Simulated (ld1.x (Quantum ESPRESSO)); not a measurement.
**Pseudopotential generation for Eu: TM, PBEsol**

Aim: build the potential from the settings below, then test how well it stands in for the atom: other configurations, scattering, ghost states and the plane-wave cutoff that it needs.

Method: ld1.x (Quantum ESPRESSO) 7.5, PBEsol, scalar-relativistic.

**1. The atom and the settings**

Typed settings, in words:

- element: europium (Eu, Z = 63)
- type: norm-conserving Troullier–Martins (Kleinman–Bylander form)
- frozen core: [Kr]
- valence charge: 27
- reference configuration: 4d10 4f7 5s2 5p6 5d0 6s0 6p0 (charge +2)
- partial waves: 5p (bound): rc 2.00 bohr; 4d (bound): rc 0.60 bohr; 4f (bound): rc 1.25 bohr; 5s (bound): rc 1.60 bohr
- local potential: the s channel
- core correction: not asked for

An earlier all-electron run gives the scale for the radii.

All-electron outer shells of the reference configuration (PBEsol, scalar-relativistic, ld1.x):

| shell | level (eV) | outermost node (bohr) | outermost maximum (bohr) |
| --- | --- | --- | --- |
| 4s | -359.95 | 0.29 | 0.53 |
| 4p | -271.41 | 0.30 | 0.55 |
| 4d | -148.12 | 0.27 | 0.57 |
| 5s | -58.27 | 0.67 | 1.23 |
| 5p | -37.29 | 0.72 | 1.41 |
| 4f | -16.18 | – | 0.60 |
| 6s | -13.79 | 1.64 | 3.18 |
| 5d | -13.56 | 0.82 | 2.00 |
| 6p | -9.74 | 1.95 | 3.88 |

**2. Generating the potential**

The input, Eu.in:

```
 &input
   title='Eu', zed=63., rel=1, dft='PBESOL', iswitch=3,
   config='[Xe] 4f7 5d0 6s0 6p0',
   nld=4, rlderiv=2.20, eminld=-13.0, emaxld=5.0, deld=0.04
 /
 &inputp
   pseudotype=2, tm=.true., lloc=0,
   nlcc=.false.,
   file_pseudopw='Eu.UPF', file_wfcaegen='ae.wfc', file_wfcncgen='nc.wfc', file_beta='beta', file_chi='chi'
 /
4
5P  2  1   6.00   0.00  2.00  2.00  0.0
4D  3  2  10.00   0.00  0.60  0.60  0.0
4F  4  3   7.00   0.00  1.25  1.25  0.0
5S  1  0   2.00   0.00  1.60  1.60  0.0
 &test
   configts(1)='4d10 4f7 5s2 5p6 5d0 6s0 6p0'
 /
```

On the command line:

```bash
$ ld1.x < Eu.in > Eu.out
```

The output, Eu.out (without the banner and most projector matrices):

```text
     Program LD1 v.7.5
     --------------------------- All-electron run ----------------------------

     Eu
     scalar relativistic calculation

     atomic number is 63.00
     dft =PBESOL   lsd =0 sic =0 latt =0  beta=0.20 tr2=1.0E-14
     Exchange-correlation= PBESOL
                           (   1   4  10   8   0   0   0)
     mesh =1261 r(mesh) = 100.16965 a.u. xmin = -7.00 dx = 0.01250
     1 Ry =  13.60569312 eV, c = 137.03599908

     n l     nl                  e(Ry)          e(Ha)          e(eV)
     1 0     1S 1( 2.00)     -3554.7241     -1777.3620    -48364.4849
     2 0     2S 1( 2.00)      -584.5768      -292.2884     -7953.5728
     2 1     2P 1( 6.00)      -520.9918      -260.4959     -7088.4549
     3 0     3S 1( 2.00)      -129.3851       -64.6925     -1760.3737
     3 1     3P 1( 6.00)      -109.6005       -54.8002     -1491.1907
     4 0     4S 1( 2.00)       -26.4559       -13.2279      -359.9503
     4 1     4P 1( 6.00)       -19.9484        -9.9742      -271.4116
     3 2     3D 1(10.00)       -83.1440       -41.5720     -1131.2317
     5 0     5S 1( 2.00)        -4.2828        -2.1414       -58.2707
     5 1     5P 1( 6.00)        -2.7407        -1.3703       -37.2885
     4 2     4D 1(10.00)       -10.8865        -5.4432      -148.1182
     4 3     4F 1( 7.00)        -1.1889        -0.5944       -16.1756
     5 2     5D 1( 0.00)        -0.9966        -0.4983       -13.5591
     6 0     6S 1( 0.00)        -1.0137        -0.5069       -13.7921
     6 1     6P 1( 0.00)        -0.7159        -0.3579        -9.7401

     final scf error:  6.2E-16 reached in  26 iterations

     Etot =  -21679.348672 Ry,  -10839.674336 Ha, -294962.565144 eV

     Ekin =   23226.000392 Ry,   11613.000196 Ha,  316005.833810 eV
     Encl =  -52792.062513 Ry,  -26396.031257 Ha, -718272.601886 eV
     Eh   =    8362.607807 Ry,    4181.303903 Ha,  113779.075525 eV
     Exc  =    -475.894358 Ry,    -237.947179 Ha,   -6474.872592 eV

     normalization and overlap integrals

     s(1S/1S) =  1.000000  <r> =   0.0223  <r2> =    0.0007  r(max) =   0.0142
     s(2S/2S) =  1.000000  <r> =   0.0951  <r2> =    0.0107  r(max) =   0.0806
     s(2P/2P) =  1.000000  <r> =   0.0839  <r2> =    0.0086  r(max) =   0.0652
     s(3S/3S) =  1.000000  <r> =   0.2497  <r2> =    0.0712  r(max) =   0.2304
     s(3P/3P) =  1.000000  <r> =   0.2481  <r2> =    0.0713  r(max) =   0.2247
     s(4S/4S) =  1.000000  <r> =   0.5662  <r2> =    0.3619  r(max) =   0.5256
     s(4P/4P) =  1.000000  <r> =   0.5996  <r2> =    0.4091  r(max) =   0.5526
     s(3D/3D) =  1.000000  <r> =   0.2260  <r2> =    0.0600  r(max) =   0.1839
     s(5S/5S) =  1.000000  <r> =   1.3786  <r2> =    2.1381  r(max) =   1.2298
     s(5P/5P) =  1.000000  <r> =   1.6155  <r2> =    2.9604  r(max) =   1.4111
     s(4D/4D) =  1.000000  <r> =   0.6545  <r2> =    0.4974  r(max) =   0.5737
     s(4F/4F) =  1.000000  <r> =   0.9549  <r2> =    1.2342  r(max) =   0.5956
     s(5D/5D) =  1.000000  <r> =   2.5072  <r2> =    7.3428  r(max) =   2.0024
     s(6S/6S) =  1.000000  <r> =   3.5172  <r2> =   13.8256  r(max) =   3.1799
     s(6P/6P) =  1.000000  <r> =   4.3197  <r2> =   20.8859  r(max) =   3.8840

     ------------------------ End of All-electron run ------------------------

     --------------------- Generating NC pseudopotential ---------------------

      Generating local pot.: lloc=0, matching radius rcloc =   1.6000

      Wfc   5P  rcut= 1.978  Using Troullier-Martins method

      Wfc   4D  rcut= 0.596  Using Troullier-Martins method

      Wfc   4F  rcut= 1.261  Using Troullier-Martins method

     ------------------- End of pseudopotential generation -------------------

     [... the all-electron block is printed once more ...]


     Computing logarithmic derivative in   2.19929

       Warning: n=3, l=2 expected 0 nodes, found 1
       Setting wfc to zero for this iteration
       (This warning will only be printed once per wavefunction)

     Message from routine run_pseudo:
     Warning: convergence not achieved
     Computing logarithmic derivative in   2.19929
     Computing the partial wave expansion
       no projector for channel:   0
     R is outside the sphere for l=    1 j= 0.00
     R is outside the sphere for l=    2 j= 0.00
     R is outside the sphere for l=    3 j= 0.00

     ---------------------- Testing the pseudopotential ----------------------

     Eu
     scalar relativistic calculation

     atomic number is 63.00   valence charge is 27.00
     dft =PBESOL   lsd =0 sic =0 latt =0  beta=0.20 tr2=1.0E-14
     mesh =1261 r(mesh) = 100.16965 xmin = -7.00 dx = 0.01250

     n l     nl             e AE (Ry)        e PS (Ry)    De AE-PS (Ry)
     3 2     4D   1(10.00)      -10.88649      -10.88610       -0.00039
     4 3     4F   1( 7.00)       -1.18888       -1.18886       -0.00002
     1 0     5S   1( 2.00)       -4.28282       -4.28283        0.00002
     2 1     5P   1( 6.00)       -2.74066       -2.74066        0.00001
     4 2     5D   1( 0.00)       -0.99657       -0.89175       -0.10482  !
     2 0     6S   1( 0.00)       -1.01370       -1.02673        0.01303  !
     3 1     6P   1( 0.00)       -0.71589       -0.71846        0.00257

     eps = 2.8E-11  iter =201

     Etot =  -21679.348672 Ry,  -10839.674336 Ha, -294962.565144 eV
     Etotps =  -690.591848 Ry,    -345.295924 Ha,   -9395.980761 eV

     Ekin =     469.315606 Ry,     234.657803 Ha,    6385.364118 eV
     Encl =   -1143.713654 Ry,    -571.856827 Ha,  -15561.016992 eV
     Ehrt =     563.881507 Ry,     281.940754 Ha,    7671.998744 eV
     Ecxc =     -49.554250 Ry,     -24.777125 Ha,    -674.219922 eV
     Epseu=    -530.521058 Ry,    -265.260529 Ha,   -7218.106709 eV

     ---------------------- End of pseudopotential test ----------------------
```

It took 4.9 s on 1 thread of Neoverse-V1, shared host. This counts the later configuration tests of the new file too.

Partial waves on a coarse radial grid (AE all-electron, PS pseudo):

| r (bohr) | 5s AE | 5s PS |
| --- | --- | --- |
| 0.100 | -0.0621 | 0.0455 |
| 0.200 | 0.3523 | 0.0941 |
| 0.300 | -0.0977 | 0.1491 |
| 0.400 | -0.4890 | 0.2138 |
| 0.500 | -0.4987 | 0.2917 |
| 0.600 | -0.2430 | 0.3854 |
| 0.700 | 0.1046 | 0.4952 |
| 0.800 | 0.4322 | 0.6173 |
| 0.900 | 0.6898 | 0.7425 |
| 1.000 | 0.8652 | 0.8563 |
| 1.100 | 0.9659 | 0.9425 |
| 1.200 | 1.0055 | 0.9890 |
| 1.300 | 0.9992 | 0.9924 |
| 1.400 | 0.9610 | 0.9595 |
| 1.500 | 0.9019 | 0.9018 |
| 1.600 | 0.8308 | 0.8308 |
| 1.700 | 0.7542 | 0.7542 |
| 1.800 | 0.6765 | 0.6765 |
| 1.900 | 0.6010 | 0.6010 |
| 2.000 | 0.5297 | 0.5297 |
| 2.100 | 0.4636 | 0.4636 |
| 2.200 | 0.4034 | 0.4034 |
| 2.300 | 0.3493 | 0.3493 |
| 2.400 | 0.3011 | 0.3011 |
| 2.500 | 0.2586 | 0.2586 |
| 2.600 | 0.2213 | 0.2213 |

[end of part 1 of 2]
